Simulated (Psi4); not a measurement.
# HF/def2-SVP (core potential) run of TiI4 (SMILES [I][Ti]([I])([I])[I])

What is the vertical ionisation energy of TiI4 at HF/def2-SVP (core potential)? 

The results are computed with Psi4 1.11.

13 further runs of the same task are left out: 13 that didn't finish.

## 1. The structure to begin with

TiI4 has 5 atoms, charge 0, and is taken as a singlet. As SMILES, `[I][Ti]([I])([I])[I]`. Geometry: relaxed at PBE0-D4/def2-TZVP.

Bond lengths: I1–Ti2 2.527 Å, Ti2–I3 2.527 Å, Ti2–I4 2.527 Å, Ti2–I5 2.527 Å. Angles: I1–Ti2–I3 109.5°, I1–Ti2–I4 109.5°, I1–Ti2–I5 109.5°, I3–Ti2–I4 109.5°, I3–Ti2–I5 109.5°, I4–Ti2–I5 109.5°.

## 2. Energy and forces at HF/def2-SVP (core potential)

Contents of run.py:

```python
import numpy as np
from ase.calculators.psi4 import Psi4
from ase import Atoms

mol = Atoms(['I', 'Ti', 'I', 'I', 'I'], positions=[
    [-1.165530, 0.014740, 2.241590],
    [0.000000, 0.000000, 0.000000],
    [2.150620, -1.314020, 0.177640],
    [-1.503070, -1.073760, -1.723710],
    [0.517990, 2.373040, -0.695510],
])
calc = Psi4(atoms=mol, method='hf', basis='def2-SVP', memory='1600MB', num_threads=1, charge=0, multiplicity=1, label='calc', reference='rhf')
calc.psi4.set_options({'puream': True, 'e_convergence': 1e-09, 'd_convergence': 1e-08, 'scf_type': 'pk'})
mol.calc = calc

forces = mol.get_forces()
print(f'energy: {mol.get_potential_energy():.6f} eV')
print('forces / eV A^-1')
print(np.round(forces, 5))
```

On the command line:

```sh
$ python run.py
```

calc.dat, cut to the lines that bear on the results:

```text
[...]
    !!!  WARNING: ECP capability is in beta. Please check occupations closely.  !!!
[...]
  Running in c1 symmetry.
[...]
  Nuclear repulsion =  941.760767376313424
[...]
  Multiplicity = 1
[...]
  Nalpha       = 61
  Nbeta        = 61
[...]
    Number of basis functions: 135
[...]
   @RHF iter   1: -2034.56495858316202   -1.33373e+01   6.87609e-03 ADIIS/DIIS
[...]
   @RHF iter  15: -2035.09160834943350   -9.77707e-11   7.79143e-09 DIIS
[...]
    Orbital Energies [Eh]
    ---------------------
    Doubly Occupied:
       1A   -183.590078     2A    -21.753418     3A    -18.127798
       4A    -18.127798     5A    -18.127798     6A     -7.751651
       7A     -7.751651     8A     -7.751650     9A     -7.751649
      10A     -5.603650    11A     -5.603649    12A     -5.603649
      13A     -5.603647    14A     -5.598251    15A     -5.598250
      16A     -5.598250    17A     -5.598249    18A     -5.598249
      19A     -5.598248    20A     -5.598248    21A     -5.598248
      22A     -3.109711    23A     -2.298827    24A     -2.298827
      25A     -2.298826    26A     -2.298505    27A     -2.295979
      28A     -2.295979    29A     -2.295976    30A     -2.295976
      31A     -2.295976    32A     -2.295927    33A     -2.295926
      34A     -2.295926    35A     -2.290671    36A     -2.290670
[...]
  @RHF Final Energy: -2035.09160834943350
   => Energetics <=
    Nuclear Repulsion Energy =            941.7607673763134244
    One-Electron Energy =               -5110.3336722642707173
    Two-Electron Energy =                2133.4812965385240204
    Total Energy =                      -2035.0916083494334998
[...]
 Multipole Moments:
 ------------------------------------------------------------------------------------
     Multipole            Electronic (a.u.)      Nuclear  (a.u.)        Total (a.u.)
 ------------------------------------------------------------------------------------
 L = 1.  Multiply by 2.5417464519 to convert [e a0] to [Debye]
 Dipole X            :          0.0000569           -0.0000542            0.0000027
 Dipole Y            :         -0.0000014            0.0000000           -0.0000014
 Dipole Z            :          0.0000312           -0.0000542           -0.0000230
 Magnitude           :                                                    0.0000232
[...]
  -Total Gradient:
     Atom            X                  Y                   Z
    ------   -----------------  -----------------  -----------------
       1        0.003750539770    -0.000047426683    -0.007213002691
       2        0.000000108688    -0.000000109429    -0.000001815340
       3       -0.006921574423     0.004229117105    -0.000571694422
       4        0.004837976515     0.003456065912     0.005548031160
       5       -0.001667050552    -0.007637646903     0.002238481297
[...]
```

The script printed:

```text
energy: -55377.663350 eV
forces / eV A^-1
[[-1.9286e-01  2.4400e-03  3.7091e-01]
 [-1.0000e-05  1.0000e-05  9.0000e-05]
 [ 3.5592e-01 -2.1747e-01  2.9400e-02]
 [-2.4878e-01 -1.7772e-01 -2.8529e-01]
 [ 8.5720e-02  3.9274e-01 -1.1511e-01]]
```

Wall time 46 s (1 thread of Intel Xeon 6975P-C (Granite Rapids), shared host); peak memory 0.88 GiB.

## 3. The doublet cation, same level

Contents of calc.dat:

```
memory 1.6 GB

molecule m {
  1 2
  I     -1.165530     0.014740     2.241590
  Ti     0.000000     0.000000     0.000000
  I      2.150620    -1.314020     0.177640
  I     -1.503070    -1.073760    -1.723710
  I      0.517990     2.373040    -0.695510
  symmetry c1
}

set {
  basis def2-SVP
  reference uhf
  puream true
  e_convergence 1e-09
  d_convergence 1e-06
  scf_type pk
  maxiter 100
  soscf true
  soscf_start_convergence 0.001
}

gradient("hf")
```

On the command line:

```sh
$ psi4 calc.dat calc.out -n 1
```

calc.out, cut to the lines that bear on the results:

```text
[...]
    !!!  WARNING: ECP capability is in beta. Please check occupations closely.  !!!
[...]
  Running in c1 symmetry.
[...]
  Nuclear repulsion =  941.760767376313424
[...]
  Multiplicity = 2
[...]
  Nalpha       = 61
  Nbeta        = 60
[...]
    Number of basis functions: 135
[...]
   @UHF iter   1: -2034.26224897849306   -1.30346e+01   6.51248e-03 ADIIS/DIIS
[...]
   @UHF iter  29: -2034.77538151418389   -8.43556e-10   2.33985e-07 SOSCF, nmicro=conv
[...]
   @S^2 Observed:                1.565768708E+00
[...]
  @UHF Final Energy: -2034.77538151418389
   => Energetics <=
    Nuclear Repulsion Energy =            941.7607673763134244
    One-Electron Energy =               -5091.3696168303868035
    Two-Electron Energy =                2114.8334679398899425
    Total Energy =                      -2034.7753815141836640
  UHF NO Occupations:
  HONO-2 :   59  A 1.9937240
  HONO-1 :   60  A 1.4782707
[...]
 Multipole Moments:
 ------------------------------------------------------------------------------------
     Multipole            Electronic (a.u.)      Nuclear  (a.u.)        Total (a.u.)
 ------------------------------------------------------------------------------------
 L = 1.  Multiply by 2.5417464519 to convert [e a0] to [Debye]
 Dipole X            :          0.8380134           -0.0000542            0.8379592
 Dipole Y            :         -1.1053172            0.0000000           -1.1053172
 Dipole Z            :          2.0580226           -0.0000542            2.0579684
 Magnitude           :                                                    2.4817606
[...]
  -Total Gradient:
     Atom            X                  Y                   Z
    ------   -----------------  -----------------  -----------------
       1        0.021540045610     0.000819064528    -0.045085504452
       2        0.018578371957    -0.024510230758     0.045627294976
       3       -0.042122993201     0.026330821228    -0.005461901134
       4        0.005645897803     0.006600620593     0.004822510610
       5       -0.003641322168    -0.009240275593     0.000097600001
[...]
```

Run time: 2.3 min. Hardware: 1 thread of Intel Xeon 6975P-C (Granite Rapids), shared host; peak memory 0.84 GiB.

## 4. What came out

Level: HF/def2-SVP (core potential).

| quantity | value |
| --- | --- |
| singlet TiI4: total energy | -2035.09161 Eh |
| singlet TiI4: dipole moment | 0.00 D |
| singlet TiI4: HOMO energy | -10.06 eV |
| singlet TiI4: LUMO energy | -0.47 eV |
| singlet TiI4: HOMO–LUMO gap | 9.59 eV |
| singlet TiI4: largest force on an atom | 0.418 eV/Å |
| doublet cation: total energy | -2034.77538 Eh |
| doublet cation: HOMO energy (highest over α and β) | -13.42 eV |
| doublet cation: LUMO energy (lowest over α and β) | -7.30 eV |
| doublet cation: ⟨S²⟩ | 1.566 |
| doublet cation: largest force on an atom | 2.830 eV/Å |
| vertical ionisation energy (to the doublet cation) | 8.605 eV |

What this shows: The vertical ionisation energy comes to 8.60 eV (198 kcal/mol). The largest force (singlet TiI4) is 0.42 eV/Å: the shape isn't a stationary point for this species at this level. The negative HOMO energy of the first species, 10.06 eV, lies 1.45 eV above that difference. ⟨S²⟩ (doublet cation) is 1.57 where a pure doublet has 0.75: the reference is spin-contaminated.
